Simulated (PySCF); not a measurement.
# C2H4BClO2 (SMILES CC(=O)OBCl) at 6 levels

Aim: a comparison of 6 runs (HF/STO-3G, HF/3-21G, HF/def2-SVP, SVWN5/6-31G**, r2SCAN/6-31G**, wB97X/pcseg-1) of C2H4BClO2. The job is set up through a Python script.

The results are computed with PySCF 2.14.0.

### Step 1. The structure to begin with

The species is C2H4BClO2 (10 atoms), meant as a singlet with charge 0. SMILES: `CC(=O)OBCl`. Geometry: relaxed at PBE0-D4/def2-TZVP. This is one conformer, not always the lowest.

Bond lengths: C1–C2 1.491 Å, C2–O3 1.190 Å, C2–O4 1.380 Å, O4–B5 1.361 Å, B5–Cl6 1.745 Å, C1–H7 1.092 Å, C1–H8 1.092 Å, C1–H9 1.087 Å, B5–H10 1.186 Å. Some angles: C1–C2–O3 126.8°, C1–C2–O4 110.6°, O3–C2–O4 122.6°, C2–O4–B5 122.1°, O4–B5–Cl6 116.7°, C2–C1–H7 109.7°, C2–C1–H8 109.3°, C2–C1–H9 109.9°, O4–B5–H10 123.0°, Cl6–B5–H10 120.2°.

### Step 2. Energy and gradient at HF/STO-3G (run 1)

Contents of job.py:

```python
import pyscf.grad
from pyscf import gto

mol = gto.M(
    atom='''
C        0.215000      -1.656600      -0.156000
C        0.585700      -0.230900       0.073500
O        1.685000       0.223600       0.105500
O       -0.541700       0.534200       0.292100
B       -0.547800       1.882400       0.106700
Cl      -1.982000       2.737700       0.612600
H       -0.447900      -1.730400      -1.020500
H       -0.341700      -2.029000       0.706400
H        1.111000      -2.251200      -0.312900
H        0.347500       2.469100      -0.404400
''',
    basis='sto-3g',
    max_memory=1860,
    verbose=4,
    charge=0,
)

hf = mol.RHF()
hf.conv_tol = 1e-10
hf.kernel()
if not hf.converged:
    hf = hf.newton().run(hf.mo_coeff, hf.mo_occ)

energy = hf.e_tot
print(f'total energy: {energy:.8f} hartree')
grad = hf.Gradients().kernel()
hf.analyze()
```

The run is started by

```
$ OMP_NUM_THREADS=1 python job.py
```

The program printed:

```text
PySCF version 2.14.0

[... 83 lines left out ...]
Two-electron Energy =                  522.638631872629958
[... 9 lines left out ...]
MO #6   energy= -10.3737618154783  occ= 2
[... 7 lines left out ...]
MO #14  energy= -0.994195173611532 occ= 2
[... 7 lines left out ...]
MO #22  energy= -0.493677318847108 occ= 2
[... 7 lines left out ...]
MO #30  energy= 0.4690949070622    occ= 0
[... 7 lines left out ...]
MO #38  energy= 1.01499629619039   occ= 0
[... 51 lines left out ...]
Dipole moment(X, Y, Z, Debye):  0.80191, -2.46613, -0.84471
```

Wall time 2.9 s (1 thread of Intel Xeon at 2.70GHz, shared host); peak memory 0.12 GiB.

### Step 3. Energy and forces at HF/3-21G (run 2)

Contents of job.py:

```python
from pyscf import gto, scf

system = gto.Mole()
system.atom = [
    ('C', (0.215000, -1.656600, -0.156000)),
    ('C', (0.585700, -0.230900, 0.073500)),
    ('O', (1.685000, 0.223600, 0.105500)),
    ('O', (-0.541700, 0.534200, 0.292100)),
    ('B', (-0.547800, 1.882400, 0.106700)),
    ('Cl', (-1.982000, 2.737700, 0.612600)),
    ('H', (-0.447900, -1.730400, -1.020500)),
    ('H', (-0.341700, -2.029000, 0.706400)),
    ('H', (1.111000, -2.251200, -0.312900)),
    ('H', (0.347500, 2.469100, -0.404400)),
]
system.max_memory = 1860
system.verbose = 4
system.basis = '3-21g'
system.charge = 0
system.spin = 0
system.build()

myscf = scf.RHF(system)
myscf.conv_tol = 1e-10
myscf.kernel()
if not myscf.converged:
    myscf = myscf.newton().run(myscf.mo_coeff, myscf.mo_occ)

e_tot = myscf.e_tot
print('Final energy', e_tot)
grad = myscf.nuc_grad_method().kernel()
myscf.analyze()
```

The run is started by

```
$ OMP_NUM_THREADS=1 python job.py
```

The program printed:

```text
PySCF version 2.14.0

[... 90 lines left out ...]
MO #1   energy= -104.102466816267  occ= 2
[... 12 lines left out ...]
MO #14  energy= -1.05284341264406  occ= 2
[... 12 lines left out ...]
MO #27  energy= -0.453433910799619 occ= 2
[... 12 lines left out ...]
MO #40  energy= 0.637235253288502  occ= 0
[... 12 lines left out ...]
MO #53  energy= 1.29381194781039   occ= 0
[... 12 lines left out ...]
MO #66  energy= 3.63410816417949   occ= 0
[... 79 lines left out ...]
Dipole moment(X, Y, Z, Debye):  0.16637, -2.77198, -1.06581
```

Wall time 3.3 s (1 thread of Intel Xeon at 2.70GHz, shared host); peak memory 0.14 GiB.

Runs 3 to 5 aren't shown in full; the table further down has their settings and results.

### Step 4. Energy and forces at wB97X/pcseg-1 (run 6)

Contents of run.py:

```python
import pyscf.grad
from pyscf import gto, dft

system = gto.M(
    atom='''
C        0.215000      -1.656600      -0.156000
C        0.585700      -0.230900       0.073500
O        1.685000       0.223600       0.105500
O       -0.541700       0.534200       0.292100
B       -0.547800       1.882400       0.106700
Cl      -1.982000       2.737700       0.612600
H       -0.447900      -1.730400      -1.020500
H       -0.341700      -2.029000       0.706400
H        1.111000      -2.251200      -0.312900
H        0.347500       2.469100      -0.404400
''',
    basis='pcseg-1',
    max_memory=1860,
    verbose=4,
)

ks = dft.RKS(system)
ks.xc = 'wb97x'
ks.conv_tol = 1e-10
ks.grids.level = 5
ks.kernel()
if not ks.converged:
    ks = ks.newton().run(ks.mo_coeff, ks.mo_occ)

e_final = ks.e_tot
print(f'total energy: {e_final:.8f} hartree')
grad = ks.Gradients().kernel()
dip = ks.dip_moment()
pop, q = ks.mulliken_pop()
```

The run is started by

```
$ OMP_NUM_THREADS=1 python run.py
```

The program printed:

```text
PySCF version 2.14.0

[... 81 lines left out ...]
converged SCF energy = -714.08144359206
total energy: -714.08144359 hartree
[... 12 lines left out ...]
Dipole moment(X, Y, Z, Debye): -0.52288, -2.33066, -0.75621
[... 119 lines left out ...]
charge of    9H =      0.01476
```

It took 2.4 min on 1 thread of Intel Xeon at 2.70GHz, shared host; peak memory 1.1 GiB.

### Step 5. The series

```
run                                 level  integration grid  energy (Eh)  dipole moment (D)  HOMO energy (eV)  LUMO energy (eV)  wall time
  1                             HF/STO-3G                 –  -703.872429               2.73            -10.22              6.27      2.9 s
  2                              HF/3-21G                 –  -708.463167               2.97            -12.34              2.79      3.3 s
  3                           HF/def2-SVP                 –  -711.744756               2.49            -12.28              2.92       17 s
  4   SVWN5/6-31G** (spherical functions)                 5  -710.629672               2.45             -6.74             -2.29       45 s
  5  r2SCAN/6-31G** (spherical functions)                 5  -714.026069               2.47             -7.03             -1.81    1.8 min
  6                         wB97X/pcseg-1                 5  -714.081444               2.51            -11.12              0.99    2.4 min
```

### Step 6. What came out

| quantity | value |
| --- | --- |
| run 6: total energy | -714.08144 Eh |
| run 6: dipole moment | 2.51 D |
| run 6: HOMO energy | -11.12 eV |
| run 6: LUMO energy | 0.99 eV |
| run 6: HOMO–LUMO gap | 12.11 eV |
| run 6: largest force on an atom | 0.393 eV/Å |

**Reading.** The dipole moment (its size) runs from 2.45 D (SVWN5/6-31G**) to 2.97 D (HF/3-21G). The two ends differ in method and basis. The HOMO–LUMO gap runs from 4.46 eV (SVWN5/6-31G**) to 16.50 eV (HF/STO-3G). Totals of different functionals can't be ranked against each other. In run 1 the basis is minimal, so the values are rough. All runs together took 5.3 min, the longest 2.4 min.
